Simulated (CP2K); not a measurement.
# AlSbH3ClO (SMILES [OH][AlH][SbH][Cl]) at GFN2-xTB

What is the vertical ionisation energy of AlSbH3ClO at GFN2-xTB? 

The calculation is run with CP2K 2026.2.

5 further runs of the same task are left out: 3 that didn't finish, 2 set aside as unsound or not needed.

**1. The system as given**

AlSbH3ClO has 7 atoms, charge 0, and is taken as a singlet. SMILES: `[OH][AlH][SbH][Cl]`. Geometry: a GFN2-xTB relaxation, a rough one for these elements and not checked as a minimum. This is one conformer, not always the lowest.

Bond lengths: O1–Al2 1.636 Å, Al2–Sb3 2.643 Å, Sb3–Cl4 2.363 Å, O1–H5 0.949 Å, Al2–H6 1.545 Å, Sb3–H7 1.741 Å. Angles: O1–Al2–Sb3 118.1°, Al2–Sb3–Cl4 85.6°, O1–Al2–H6 119.8°, Sb3–Al2–H6 121.6°, Al2–O1–H5 176.7°, Al2–Sb3–H7 81.1°, Cl4–Sb3–H7 91.4°.

**2. Energy and forces at GFN2-xTB**

Input file qs.inp:

```
&GLOBAL
  PROJECT_NAME qs
  RUN_TYPE ENERGY_FORCE
  PRINT_LEVEL MEDIUM
&END GLOBAL
&FORCE_EVAL
  METHOD Quickstep
  &DFT
    ! Quickstep
    &QS
      METHOD XTB
      EPS_DEFAULT 1.0E-10
      &XTB
        GFN_TYPE TBLITE
        &TBLITE
          METHOD GFN2
        &END TBLITE
        CHECK_ATOMIC_CHARGES F
      &END XTB
    &END QS
    &POISSON
      PERIODIC NONE
      POISSON_SOLVER ANALYTIC
    &END POISSON
    ! self-consistent field
    &SCF
      SCF_GUESS ATOMIC
      EPS_SCF 1.0E-06
      MAX_SCF 150
      ADDED_MOS 8
      &DIAGONALIZATION
        ALGORITHM STANDARD
      &END DIAGONALIZATION
      &MIXING
        METHOD DIRECT_P_MIXING
        ALPHA 0.4
      &END MIXING
      &SMEAR ON
        METHOD FERMI_DIRAC
        ELECTRONIC_TEMPERATURE [K] 300
      &END SMEAR
    &END SCF
    ! extra output
    &PRINT
      &MOMENTS
        PERIODIC F
        REFERENCE COM
        MAX_MOMENT 1
      &END MOMENTS
      &MO ON
        ENERGIES T
        OCCUPATION_NUMBERS T
        NDIGITS 6
        &EACH
          QS_SCF 0
        &END EACH
        ADD_LAST NUMERIC
      &END MO
      &HIRSHFELD OFF
      &END HIRSHFELD
    &END PRINT
  &END DFT
  &SUBSYS
    &CELL
      ABC 14 13.9 12.8
      PERIODIC NONE
    &END CELL
    &COORD
      UNIT bohr
      O     -2.3364007     2.1012432    -1.0146318
      Al    -0.2246884     1.3756639     1.1239713
      Sb     1.0836257    -3.4191949     1.6099711
      Cl    -0.1953032    -3.8427203    -2.6468071
      H     -3.5014924     2.4772609    -2.3258749
      H      1.1783576     3.4973161     2.5556089
      H      3.9958826    -2.1895690     0.6977625
    &END COORD
    &TOPOLOGY
      &CENTER_COORDINATES
      &END CENTER_COORDINATES
    &END TOPOLOGY
  &END SUBSYS
  ! extra output
  &PRINT
    &FORCES ON
    &END FORCES
  &END PRINT
&END FORCE_EVAL
```

Command:

```console
$ OMP_NUM_THREADS=1 cp2k.psmp -i qs.inp -o qs.out
```

What it wrote:

```text
CP2K| version string:                                       CP2K version 2026.2
[...]
 GLOBAL| Method name                                                        CP2K
[...]
 GLOBAL| Run type                                                   ENERGY_FORCE
[...]
                             - Atoms:                                          7
[...]
                             - Spherical basis functions:                     34
[...]
 Number of electrons:                                                         24
[...]
  *** SCF run converged in    21 steps ***
[...]
  Fermi energy:                                                -0.28145748763877
[...]
 TB_DIPOLE| Moment [Debye]         -1.10719814       0.10008121       1.98948277
 TB_DIPOLE| Derivative [a.u.]       0.00000000       0.00000000       0.00000000
[...]
 ENERGY| Total FORCE_EVAL ( QS ) energy [hartree]            -13.545916722947934
 FORCES| Atomic forces [hartree/bohr]
 FORCES|   Atom     x               y               z               |f|
 FORCES|      1  1.42625351E-04 -4.87879017E-05  6.30755876E-05   1.63403733E-04
 FORCES|      2 -8.11304143E-05  1.62293178E-04 -4.51073179E-05   1.86964943E-04
 FORCES|      3  2.66302802E-05 -4.74974948E-05  6.28819311E-05   8.31824567E-05
 FORCES|      4 -6.54525584E-05 -4.87723789E-05 -6.92013240E-05   1.07012175E-04
 FORCES|      5 -4.26696812E-05  4.38142866E-05 -1.71840438E-06   6.11828923E-05
 FORCES|      6 -5.11148124E-05 -9.58846461E-05 -3.11243277E-05   1.13027931E-04
 FORCES|      7  7.11118351E-05  3.48349572E-05  2.11938553E-05   8.19728421E-05
 FORCES| Sum    -9.47863749E-17  8.18572640E-18 -1.01037478E-16
 FORCES| Total atomic force                                       1.38780528E-16
[...]
```

Wall time 0.92 s (1 thread of Intel Xeon Platinum 8488C (Sapphire Rapids), shared host); peak memory 0.19 GiB.

**3. The doublet cation**

Input file mol.inp:

```
&GLOBAL
  PROJECT_NAME mol
  RUN_TYPE ENERGY_FORCE
  PRINT_LEVEL MEDIUM
&END GLOBAL

&FORCE_EVAL
  METHOD QUICKSTEP
  &DFT
    CHARGE 1
    MULTIPLICITY 2
    UKS T
    &QS
      METHOD XTB
      EPS_DEFAULT 1.0E-10
      &XTB
        GFN_TYPE TBLITE
        &TBLITE
          METHOD GFN2
        &END TBLITE
        CHECK_ATOMIC_CHARGES F
      &END XTB
    &END QS
    &POISSON
      PERIODIC NONE
      POISSON_SOLVER ANALYTIC
    &END POISSON
    &SCF
      SCF_GUESS ATOMIC
      EPS_SCF 1.0E-06
      MAX_SCF 150
      ADDED_MOS 2
      &DIAGONALIZATION
        ALGORITHM STANDARD
      &END DIAGONALIZATION
      &MIXING
        METHOD DIRECT_P_MIXING
        ALPHA 0.4
      &END MIXING
      &SMEAR ON
        METHOD FERMI_DIRAC
        ELECTRONIC_TEMPERATURE [K] 300
      &END SMEAR
    &END SCF
    &PRINT
      &MOMENTS
        PERIODIC F
        REFERENCE COM
        MAX_MOMENT 1
      &END MOMENTS
      &MO ON
        ENERGIES T
        OCCUPATION_NUMBERS T
        NDIGITS 6
        &EACH
          QS_SCF 0
        &END EACH
        ADD_LAST NUMERIC
      &END MO
      &HIRSHFELD OFF
      &END HIRSHFELD
    &END PRINT
  &END DFT
  # structure
  &SUBSYS
    # box in angstrom
    &CELL
      ABC 14 13.9 12.8
      PERIODIC NONE
    &END CELL
    &COORD
      UNIT bohr
      O     -2.3364007     2.1012432    -1.0146318
      Al    -0.2246884     1.3756639     1.1239713
      Sb     1.0836257    -3.4191949     1.6099711
      Cl    -0.1953032    -3.8427203    -2.6468071
      H     -3.5014924     2.4772609    -2.3258749
      H      1.1783576     3.4973161     2.5556089
      H      3.9958826    -2.1895690     0.6977625
    &END COORD
    &TOPOLOGY
      &CENTER_COORDINATES
      &END CENTER_COORDINATES
    &END TOPOLOGY
  &END SUBSYS
  &PRINT
    &FORCES ON
    &END FORCES
  &END PRINT
&END FORCE_EVAL
```

Command:

```console
$ OMP_NUM_THREADS=1 cp2k.psmp -i mol.inp -o mol.out
```

What it wrote:

```text
CP2K| version string:                                       CP2K version 2026.2
[...]
 GLOBAL| Method name                                                        CP2K
[...]
 GLOBAL| Run type                                                   ENERGY_FORCE
[...]
                             - Atoms:                                          7
[...]
                             - Spherical basis functions:                     34
[...]
 Number of electrons:                                                         12
[...]
  *** SCF run converged in    23 steps ***
[...]
  Fermi energy:                                                -0.55963083243274
[...]
 TB_DIPOLE| Moment [Debye]         -0.46900730       3.60497136       1.06094734
 TB_DIPOLE| Derivative [a.u.]       0.00000000       0.00000000       0.00000000
[...]
 ENERGY| Total FORCE_EVAL ( QS ) energy [hartree]            -13.093118974485732
 FORCES| Atomic forces [hartree/bohr]
 FORCES|   Atom     x               y               z               |f|
 FORCES|      1  1.28620272E-02 -9.51724367E-03  1.22886108E-02   2.01747274E-02
 FORCES|      2 -1.33807888E-02  2.62448355E-02 -1.22929173E-02   3.19210387E-02
 FORCES|      3  2.03157561E-03 -1.00627555E-02 -9.67927100E-03   1.41093811E-02
 FORCES|      4  2.57869910E-03  2.14552763E-04  9.53727898E-03   9.88207531E-03
 FORCES|      5 -3.50595878E-03  1.51440644E-03 -2.30420927E-03   4.46033117E-03
 FORCES|      6  1.08524453E-03 -8.51177431E-03  5.11797921E-04   8.59592897E-03
 FORCES|      7 -1.67079882E-03  1.17978749E-04  1.93870978E-03   2.56204670E-03
 FORCES| Sum    -1.64798730E-17 -5.33698519E-17  1.43765208E-16
 FORCES| Total atomic force                                       1.54234764E-16
[...]
```

It took 0.96 s on 1 thread of Intel Xeon Platinum 8488C (Sapphire Rapids), shared host; peak memory 0.19 GiB.

**4. What came out**

At GFN2-xTB:

```
                                                    quantity         value
                             singlet AlSbH3ClO: total energy  -13.54592 Eh
singlet AlSbH3ClO: dipole moment (from atomic charges alone)        2.28 D
                              singlet AlSbH3ClO: HOMO energy      -9.60 eV
                              singlet AlSbH3ClO: LUMO energy      -6.76 eV
                            singlet AlSbH3ClO: HOMO–LUMO gap       2.84 eV
                 singlet AlSbH3ClO: largest force on an atom    0.010 eV/Å
                                doublet cation: total energy  -13.09312 Eh
          doublet cation: HOMO energy (highest over α and β)     -15.39 eV
           doublet cation: LUMO energy (lowest over α and β)     -15.06 eV
                    doublet cation: largest force on an atom    1.641 eV/Å
          vertical ionisation energy (to the doublet cation)     12.321 eV
```

In words: Removing an electron at fixed nuclei costs 12.32 eV (1189 kJ/mol). xTB total energies overstate such differences by several eV unless an empirical shift is taken off; none is applied here. The dipole (singlet AlSbH3ClO) comes from point charges on the atoms alone, without atomic dipoles, so it is partial.
